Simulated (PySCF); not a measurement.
# C5H6N2S: a tour of settings, part 2 of 2

PySCF 2.14.0. Atoms count from 0.

## 5. Indirect couplings: LC-wPBE/6-311+G(2d,p)

What the job is given:

```
{"job": {"kind": "j", "xc": "LC-wPBE", "basis": "6-311+G(2d,p)", "scf": {"guess": "atom"}}, "charge": 0, "multiplicity": 1}
C      2.795276     0.271697     0.724498
N      2.824399    -0.279440    -0.454094
S      1.300400    -0.560138    -0.963336
C      0.649941     0.117140     0.519651
C     -0.768861     0.215184     0.809140
C     -1.742108     0.486159    -0.313119
C     -1.705816    -0.861415     0.315873
N      1.606172     0.509467     1.302122
H      3.707558     0.534177     1.228585
H     -0.966436     0.661991     1.774940
H     -2.576825     1.135884    -0.101557
H     -1.335749     0.599225    -1.306891
H     -1.273620    -1.676713    -0.244588
H     -2.515010    -1.153691     0.966635
```

Level: LC-wPBE/6-311+G(2d,p) indirect spin-spin coupling, non-relativistic, gas phase.

Log:

```text
final grid: 122008 points
cycle   1  E = -701.2716662805  dE =  3.898e+00  |g| = 1.126e+00  |ddm| = 4.672e+00
cycle   2  E = -701.3259767998  dE = -5.431e-02  |g| = 1.054e+00  |ddm| = 2.733e+00
cycle   3  E = -701.5658299459  dE = -2.399e-01  |g| = 1.535e-01  |ddm| = 1.426e+00
cycle   4  E = -701.5706652911  dE = -4.835e-03  |g| = 6.788e-02  |ddm| = 2.807e-01
cycle   5  E = -701.5719183068  dE = -1.253e-03  |g| = 1.935e-02  |ddm| = 1.459e-01
cycle   6  E = -701.5720449347  dE = -1.266e-04  |g| = 7.403e-03  |ddm| = 4.531e-02
cycle   7  E = -701.5720813811  dE = -3.645e-05  |g| = 3.864e-03  |ddm| = 2.550e-02
cycle   8  E = -701.5720927979  dE = -1.142e-05  |g| = 1.698e-03  |ddm| = 1.505e-02
cycle   9  E = -701.5720948139  dE = -2.016e-06  |g| = 6.624e-04  |ddm| = 6.807e-03
cycle  10  E = -701.5720950723  dE = -2.584e-07  |g| = 1.813e-04  |ddm| = 2.794e-03
cycle  11  E = -701.5720950963  dE = -2.401e-08  |g| = 5.355e-05  |ddm| = 1.037e-03
cycle  12  E = -701.5720950987  dE = -2.479e-09  |g| = 1.723e-05  |ddm| = 3.373e-04
cycle  13  E = -701.5720950989  dE = -2.046e-10  |g| = 9.380e-06  |ddm| = 7.769e-05
converged SCF energy = -701.5720950989

Indirect spin-spin couplings (Hz)
  i      j    bonds     total        FC       PSO       DSO        SD
  0 C    1 N    1      3.689    -0.582     6.337    -0.114    -1.953
  0 C    2 S    2     -3.140    -3.209     0.077    -0.008         -
  0 C    3 C    2     -0.513    -0.443    -0.101     0.030         -
  0 C    4 C    3      9.314     9.337     0.050    -0.072         -
  0 C    5 C    4     -0.490    -0.459     0.035    -0.066         -
  0 C    6 C    4     -0.490    -0.459     0.035    -0.066         -
  0 C    7 N    1      3.012     0.096     3.738    -0.117    -0.704
  0 C    8 H    1    178.321   177.678    -0.499     1.142         -
  0 C    9 H    4     -0.523    -0.510     0.265    -0.278         -
  1 N    2 S    1     26.015    21.748     4.135    -0.019     0.152
  1 N    3 C    2     -0.995    -1.418     1.721    -0.007    -1.291
  1 N    4 C    3      1.161     0.939     0.159     0.036     0.026
  1 N    7 N    2     -1.288    -0.448    -0.392    -0.007    -0.440
  1 N    8 H    2    -17.221   -18.051     0.764     0.135    -0.070
  2 S    3 C    1    -28.664   -20.046    -8.684     0.066         -
  2 S    4 C    2      3.696     4.218    -0.526     0.004         -
  2 S    5 C    3      0.924     0.931    -0.014     0.007         -
  2 S    6 C    3      0.936     0.943    -0.014     0.007         -
  2 S    7 N    2      2.668     0.636     1.826     0.004     0.202
  2 S    8 H    3      3.054     3.128     0.104    -0.178         -
  2 S    9 H    3      1.182     1.283     0.013    -0.113         -
  3 C    4 C    1     64.214    66.005    -2.151     0.360         -
  3 C    5 C    2     -1.650    -1.422    -0.276     0.048         -
  3 C    6 C    2     -1.642    -1.415    -0.276     0.049         -
  3 C    7 N    1     -0.284    -4.571     5.668    -0.127    -1.253
  3 C    8 H    3      9.035     9.245     0.368    -0.579         -
  3 C    9 H    2     -1.625    -1.336    -0.389     0.099         -
  3 C   10 H    3      3.063     3.109     0.210    -0.256         -
  3 C   11 H    3      6.025     6.073    -0.339     0.291         -
  3 C   12 H    3      6.035     6.084    -0.341     0.292         -
  3 C   13 H    3      3.054     3.101     0.209    -0.256         -
  4 C    5 C    1      7.574     8.035    -0.694     0.233         -
  4 C    6 C    1      7.566     8.026    -0.694     0.233         -
  4 C    7 N    2    -10.410   -10.645     0.233    -0.009     0.011
  4 C    8 H    4     -0.543    -0.484     0.277    -0.337         -
  4 C    9 H    1    140.698   139.171     0.352     1.175         -
  4 C   10 H    2     -1.930    -2.004     0.277    -0.203         -
  4 C   11 H    2     -2.683    -2.799     0.278    -0.162         -
  4 C   12 H    2     -2.681    -2.798     0.277    -0.161         -
  4 C   13 H    2     -1.938    -2.012     0.277    -0.203         -
  5 C    6 C    1      8.740     9.821    -1.273     0.192         -
  5 C    7 N    3     -0.370    -0.519     0.042     0.023     0.084
  5 C    8 H    5      0.399     0.442     0.244    -0.287         -
  5 C    9 H    2     -1.736    -1.797     0.320    -0.260         -
  5 C   10 H    1    138.096   136.630     0.612     0.853         -
  5 C   11 H    1    136.865   135.348     0.577     0.940         -
  5 C   12 H    2     -2.105    -2.050     0.230    -0.285         -
  5 C   13 H    2     -2.739    -2.683     0.288    -0.345         -
  6 C    7 N    3     -0.370    -0.519     0.043     0.023     0.084
  6 C    8 H    5      0.400     0.443     0.244    -0.287         -
  6 C    9 H    2     -1.725    -1.786     0.322    -0.261         -
  6 C   10 H    2     -2.746    -2.689     0.287    -0.344         -
  6 C   11 H    2     -2.105    -2.050     0.231    -0.286         -
  6 C   12 H    1    136.804   135.285     0.579     0.940         -
  6 C   13 H    1    138.173   136.709     0.611     0.853         -
  7 N    8 H    2    -13.450   -14.026     0.501     0.118    -0.043
  7 N    9 H    3     -1.299    -1.507     0.266    -0.085     0.027
  8 H   11 H    6     -0.211     0.001     0.846    -1.057         -
  8 H   12 H    6     -0.211     0.002     0.847    -1.060         -
  9 H   10 H    3      7.866     7.861     0.145    -0.141         -
  9 H   11 H    3      3.813     4.096     2.250    -2.533         -
  9 H   12 H    3      3.828     4.111     2.252    -2.535         -
  9 H   13 H    3      7.852     7.848     0.149    -0.146         -
 10 H   11 H    2     -7.441    -7.299     2.645    -2.787         -
 10 H   12 H    3      5.643     5.970     2.372    -2.700         -
 10 H   13 H    3      8.817     8.871     0.378    -0.432         -
 11 H   12 H    3      9.276     9.221     0.112    -0.057         -
 11 H   13 H    3      5.622     5.950     2.372    -2.700         -
 12 H   13 H    2     -7.435    -7.293     2.644    -2.786         -
```

Wall time 86 s (1 thread of Arm Neoverse V2, shared host); peak memory 1.1 GiB.

This basis has no tight s functions, so the Fermi-contact terms are rough.

This run: J(C0,H8) 178.3 Hz, J(C4,H9) 140.7 Hz, J(C5,H10) 138.1 Hz (means over like pairs).

## 6. Excited states and response: OLYP/def2-SVPD

Same as in step 5 but for these lines:

```diff
@@ -1,2 +1,2 @@
-{"job": {"kind": "j", "xc": "LC-wPBE", "basis": "6-311+G(2d,p)", "scf": {"guess": "atom"}}, "charge": 0, "multiplicity": 1}
+{"job": {"kind": "uv", "xc": "OLYP", "basis": "def2-SVPD", "nstates": 6, "ntriplets": 5, "tda": false, "scf": {"guess": "huckel"}}, "charge": 0, "multiplicity": 1}
 C      2.795276     0.271697     0.724498
```

Level: TDDFT OLYP/def2-SVPD, vertical, gas phase, core orbitals frozen in the response.

Log:

```text
final grid: 122008 points
cycle   1  E = -689.0977264510  dE =  8.591e+00  |g| = 6.552e+00  |ddm| = 2.762e+01
cycle   2  E = -611.3244303378  dE =  7.777e+01  |g| = 1.022e+01  |ddm| = 1.787e+02
cycle   3  E = -637.8869299521  dE = -2.656e+01  |g| = 1.017e+01  |ddm| = 1.829e+02
cycle   4  E = -699.5541703665  dE = -6.167e+01  |g| = 2.555e+00  |ddm| = 5.511e+01
cycle   5  E = -698.1524681377  dE =  1.402e+00  |g| = 3.259e+00  |ddm| = 2.455e+01
cycle   6  E = -701.1148807559  dE = -2.962e+00  |g| = 1.039e+00  |ddm| = 2.286e+01
cycle   7  E = -701.1873059687  dE = -7.243e-02  |g| = 8.937e-01  |ddm| = 4.197e+00
cycle   8  E = -701.3611787872  dE = -1.739e-01  |g| = 3.503e-01  |ddm| = 2.126e+00
cycle   9  E = -701.3924180547  dE = -3.124e-02  |g| = 7.366e-02  |ddm| = 7.841e-01
cycle  10  E = -701.3926983546  dE = -2.803e-04  |g| = 7.395e-02  |ddm| = 2.908e-01
cycle  11  E = -701.3942064983  dE = -1.508e-03  |g| = 1.266e-02  |ddm| = 1.313e-01
cycle  12  E = -701.3942424211  dE = -3.592e-05  |g| = 4.845e-03  |ddm| = 3.989e-02
cycle  13  E = -701.3942485118  dE = -6.091e-06  |g| = 1.097e-03  |ddm| = 1.389e-02
cycle  14  E = -701.3942487681  dE = -2.563e-07  |g| = 4.985e-04  |ddm| = 5.310e-03
cycle  15  E = -701.3942488238  dE = -5.570e-08  |g| = 7.847e-05  |ddm| = 1.284e-03
cycle  16  E = -701.3942488246  dE = -7.317e-10  |g| = 6.218e-05  |ddm| = 3.916e-04
cycle  17  E = -701.3942488254  dE = -8.463e-10  |g| = 1.922e-05  |ddm| = 2.779e-04
converged SCF energy = -701.3942488254

Static polarisability (au): isotropic 86.913, principal 62.141 86.251 112.348

Singlet excitations
state   eV       nm        f      main configurations
  1   4.6915    264.3   0.00086   H-1->L 0.99
  2   5.1594    240.3   0.10917   H->L 0.92
  3   5.4767    226.4   0.00256   H-2->L 0.78, H->L+1 0.21
  4   5.5943    221.6   0.00002   H->L+1 0.79, H-2->L 0.20
  5   5.8306    212.6   0.04881   H-1->L+1 0.63, H-3->L 0.31
  6   5.9856    207.1   0.02000   H-3->L 0.42, H-1->L+1 0.32, H->L+3 0.11

Triplet excitations (Tamm-Dancoff, eV): 3.8124 4.4104 5.0162 5.0281 5.3092
```

Run time: 44 s. Hardware: 1 thread of Arm Neoverse V2, shared host; peak memory 0.71 GiB.

Key values: HOMO -6.23 eV, LUMO -1.91 eV; lowest singlet 4.69 eV.

## 7. Comparing the runs: spin-spin couplings

Couplings (Hz), each a mean over the pairs like the one named, with basis size and wall time:

```tsv
run	C0–H8	C4–H9	C5–H10	C5–H11	C3–C4	S2–C3	N1–S2	functions	time
mPW1PW91/cc-pVDZ	180.9	162.6	163.8	162.7	94.7	-19.0	19.0	146	27 s
LC-wPBE/6-311+G(2d,p)	178.3	140.7	138.1	136.8	64.2	-28.7	26.0	260	86 s
```

## 8. Run by run: electronic excitations

Excitations and ground-state properties, with basis size and wall time:

```tsv
run	lowest singlet (eV)	brightest (eV)	f	gap (eV)	α (Å³)	μ (D)	functions	time
B97-D/IGLO-II	4.75	5.43	0.142	4.35	11.90	2.74	225	31 s
OLYP/def2-SVPD	4.69	5.16	0.109	4.32	12.88	2.76	215	44 s
```

## 9. Results

This closing draws on all 2 parts.

| quantity | value |
| --- | --- |
| largest coupling of the table (mPW1PW91/cc-pVDZ) | 1J(C,H) C0–H8, 180.9 Hz |
| 13C shifts against TMS (revPBE/pcSseg-1, means over atoms taken as alike) | 198.0, 158.0, 22.8, 20.4 ppm |
| 1H shifts against TMS (revPBE/pcSseg-1, means over atoms taken as alike) | 8.25, 2.68, 1.55, 0.78 ppm |
| 15N shifts against NH3 (revPBE/pcSseg-1) | 322.7, 303.4 ppm |
| shieldings of S (revPBE/pcSseg-1) | S2 106.4 ppm |
| potential on the surface of density 0.002 e/bohr³, 1st and 99th percentile | -1.50 V and 1.07 V |
| lowest singlet (B97-D/IGLO-II) | 4.75 eV (261 nm), f = 0.002 |
| brightest single state of those computed | state 2, 5.43 eV, f = 0.142 |
| range of J(C0,H8), mean over like pairs | 178.3 to 180.9 Hz |
| range of the lowest singlet | 4.69 to 4.75 eV |

In words: Single values in the summary come from the first sound run of each kind (mPW1PW91/cc-pVDZ; revPBE/pcSseg-1; B97-D/IGLO-II), which need not be the best level. In the run at mPW1PW91/cc-pVDZ, the largest coupling of the table is C0–H8, 180.9 Hz, of which the Fermi-contact term gives 180.1 Hz. Couplings across rotatable bonds belong to this one conformer; where others are populated, the observed values are averages. NICS(1)zz of -29 ppm above the planar ring from C0 marks a diatropic (aromatic) ring current. By nearest atom (revPBE/pcSseg-1), the HOMO sits on S2 25 %; N1 18 % and the LUMO on C3 28 %; N1 20 %. The lowest singlet, at 4.75 eV, is HOMO−1→LUMO 0.99 and is weak; of the 3 states computed, the strongest absorption comes from state 2 at 5.43 eV. The coupling C0–H8, as a mean over pairs of its kind, runs from 178.3 Hz (LC-wPBE/6-311+G(2d,p)) to 180.9 Hz (mPW1PW91/cc-pVDZ). The lowest singlet runs from 4.69 eV (OLYP/def2-SVPD) to 4.75 eV (B97-D/IGLO-II), while the orbital gap spans 4.32 to 4.35 eV. Some runs use the Tamm-Dancoff approximation and others full TDDFT, which shifts states apart from functional and basis. The lowest state need not be the same one in every run. The runs solved for a few states only, so the brightest column depends on that window. Couplings from bases without tight functions are rough.
